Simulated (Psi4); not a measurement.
**Br2 (bromine): CCSD/aug-cc-pVTZ**

Aim: the energy change on altering one bond length of Br2 (bromine) at CCSD/aug-cc-pVTZ, from 2 runs. 

Program for the calculation: Psi4 1.11.

### Step 1. The structure to begin with

The species is Br2 (2 atoms), meant as a singlet with charge 0. SMILES: `BrBr`. Geometry: relaxed at PBE0-D4/def2-TZVP.

Bond lengths: Br1–Br2 2.281 Å.

### Step 2. A single-point energy at CCSD/aug-cc-pVTZ

br2.xyz reads:

```xyz
2
Br2
Br     0.972980    -0.325390     0.498520
Br    -0.972980     0.325390    -0.498520
```

br2_ase.py reads:

```python
import numpy as np
from ase.calculators.psi4 import Psi4
from ase.io import read

atoms = read('br2.xyz')
calc = Psi4(atoms=atoms, method='ccsd', basis='aug-cc-pVTZ', memory='1600MB', num_threads=1, charge=0, multiplicity=1, label='psi4-calc')
calc.psi4.set_options({'puream': True, 'e_convergence': 1e-09, 'd_convergence': 1e-08, 'scf_type': 'pk', 'num_frozen_docc': 18})
atoms.calc = calc

print(f'energy: {atoms.get_potential_energy():.6f} eV')
```

Run with:

```sh
python br2_ase.py
```

psi4-calc.dat:

```text
[...]
  Running in c1 symmetry.
[...]
  Nuclear repulsion =  284.153756845485930
[...]
  Multiplicity = 1
[...]
  Nalpha       = 35
  Nbeta        = 35
[...]
    Number of basis functions: 118
[...]
   @RHF iter   1: -5144.66233184645262   -3.33474e+00   1.05936e-02 ADIIS/DIIS
[...]
   @RHF iter   9: -5144.91593139511406   -1.00044e-11   1.96775e-09 DIIS
[...]
    Orbital Energies [Eh]
    ---------------------
    Doubly Occupied:
       1A   -490.071627     2A   -490.071627     3A    -65.210462
       4A    -65.210460     5A    -58.566268     6A    -58.566268
       7A    -58.563970     8A    -58.563970     9A    -58.563970
      10A    -58.563970    11A     -9.882507    12A     -9.882445
      13A     -7.495932    14A     -7.495775    15A     -7.485495
      16A     -7.485495    17A     -7.485478    18A     -7.485478
      19A     -3.241396    20A     -3.238990    21A     -3.235731
      22A     -3.235731    23A     -3.234949    24A     -3.234949
      25A     -3.222126    26A     -3.222126    27A     -3.222077
      28A     -3.222077    29A     -1.104793    30A     -0.948453
      31A     -0.535676    32A     -0.506700    33A     -0.506700
      34A     -0.406062    35A     -0.406062
[...]
  @RHF Final Energy: -5144.91593139511406
   => Energetics <=
    Nuclear Repulsion Energy =            284.1537568454859297
    One-Electron Energy =               -7731.3877865638114599
    Two-Electron Energy =                2302.3180983232114158
    Total Energy =                      -5144.9159313951140575
[...]
 Multipole Moments:
 ------------------------------------------------------------------------------------
     Multipole            Electronic (a.u.)      Nuclear  (a.u.)        Total (a.u.)
 ------------------------------------------------------------------------------------
 L = 1.  Multiply by 2.5417464519 to convert [e a0] to [Debye]
 Dipole X            :         -0.0000000            0.0000000           -0.0000000
 Dipole Y            :          0.0000000            0.0000000            0.0000000
 Dipole Z            :         -0.0000000            0.0000000           -0.0000000
 Magnitude           :                                                    0.0000000
[...]
      * MP2 total energy                      = -5145.378473507245872
[...]
      * CCSD total energy                     = -5145.396162630805520
```

Standard output:

```text
energy: -140013.361230 eV
```

It took 3.3 min on 1 thread of Intel Xeon Platinum 8488C (Sapphire Rapids), shared host; peak memory 1.4 GiB.

### Step 3. The distorted shape

run.py reads:

```python
import psi4

psi4.set_memory('1600 MB')
psi4.set_num_threads(1)
psi4.core.set_output_file('output.dat', False)

mol = psi4.geometry("""
0 1
Br     2.94186516    -0.98383677     1.50730603
Br    -1.83866572     0.61489798    -0.94206627
units au
symmetry c1
no_reorient
no_com
""")

psi4.set_options({
    'reference': 'rhf',
    'puream': True,
    'e_convergence': 1e-09,
    'd_convergence': 1e-08,
    'scf_type': 'pk',
    'num_frozen_docc': 18,
})

e_tot = psi4.energy("ccsd/aug-cc-pVTZ")
print(f'total energy {e_tot:.8f} hartree = {e_tot * 27.211386:.5f} eV')
```

Run with:

```sh
python run.py
```

output.dat:

```text
[...]
  Running in c1 symmetry.
[...]
  Nuclear repulsion =  218.579813212441934
[...]
  Multiplicity = 1
[...]
  Nalpha       = 35
  Nbeta        = 35
[...]
    Number of basis functions: 118
[...]
   @RHF iter   1: -5144.58542629967633   -3.68088e+00   1.05233e-02 DIIS/ADIIS
[...]
   @RHF iter   9: -5144.84718015126691   -1.18234e-11   2.88246e-09 DIIS
[...]
    Orbital Energies [Eh]
    ---------------------
    Doubly Occupied:
       1A   -490.085451     2A   -490.085451     3A    -65.223127
       4A    -65.223126     5A    -58.579200     6A    -58.579200
       7A    -58.576487     8A    -58.576487     9A    -58.576487
      10A    -58.576487    11A     -9.893596    12A     -9.893579
      13A     -7.507366    14A     -7.507363    15A     -7.495753
      16A     -7.495753    17A     -7.495753    18A     -7.495753
      19A     -3.252013    20A     -3.251735    21A     -3.246878
      22A     -3.246878    23A     -3.246785    24A     -3.246785
      25A     -3.231812    26A     -3.231812    27A     -3.231809
      28A     -3.231809    29A     -1.029443    30A     -0.986628
      31A     -0.470231    32A     -0.470231    33A     -0.447698
      34A     -0.440263    35A     -0.440263
[...]
  @RHF Final Energy: -5144.84718015126691
   => Energetics <=
    Nuclear Repulsion Energy =            218.5798132124419340
    One-Electron Energy =               -7599.7149971329035907
    Two-Electron Energy =                2236.2880037691952566
    Total Energy =                      -5144.8471801512660022
[...]
 Multipole Moments:
 ------------------------------------------------------------------------------------
     Multipole            Electronic (a.u.)      Nuclear  (a.u.)        Total (a.u.)
 ------------------------------------------------------------------------------------
 L = 1.  Multiply by 2.5417464519 to convert [e a0] to [Debye]
 Dipole X            :        -38.6119804           38.6119804            0.0000000
 Dipole Y            :         12.9128576          -12.9128577           -0.0000000
 Dipole Z            :        -19.7833916           19.7833916            0.0000000
 Magnitude           :                                                    0.0000000
[...]
      * MP2 total energy                      = -5145.319416947836544
[...]
      * CCSD total energy                     = -5145.343145873216599
```

Standard output:

```text
total energy -5145.34314587 hartree = -140011.91844 eV
```

Wall time 3.5 min (1 thread of Intel Xeon Platinum 8488C (Sapphire Rapids), shared host); peak memory 1.4 GiB.

### Step 4. What came out

At CCSD/aug-cc-pVTZ, 18 core orbitals frozen:

| quantity | value |
| --- | --- |
| first shape: total energy | -5145.39616 Eh |
| first shape: HOMO energy (Hartree–Fock orbitals) | -11.05 eV |
| first shape: LUMO energy (Hartree–Fock orbitals) | -0.07 eV |
| first shape: HOMO–LUMO gap (Hartree–Fock orbitals) | 10.98 eV |
| first shape: correlation energy (18 core orbitals frozen) | -480.2 mEh |
| first shape: T1 diagnostic | 0.006 |
| distorted shape: total energy | -5145.34315 Eh |
| distorted shape: HOMO energy (Hartree–Fock orbitals) | -11.98 eV |
| distorted shape: LUMO energy (Hartree–Fock orbitals) | -3.26 eV |
| distorted shape: HOMO–LUMO gap (Hartree–Fock orbitals) | 8.72 eV |
| distorted shape: correlation energy (18 core orbitals frozen) | -496.0 mEh |
| distorted shape: T1 diagnostic | 0.009 |
| energy change with the Br1–Br2 bond stretched from 2.281 to 2.966 Å | 1.443 eV |

In words: With the Br1–Br2 bond stretched from 2.281 to 2.966 Å the energy rises by 1.44 eV (139 kJ/mol). The first shape isn't relaxed at this level, so the change isn't measured from a minimum.
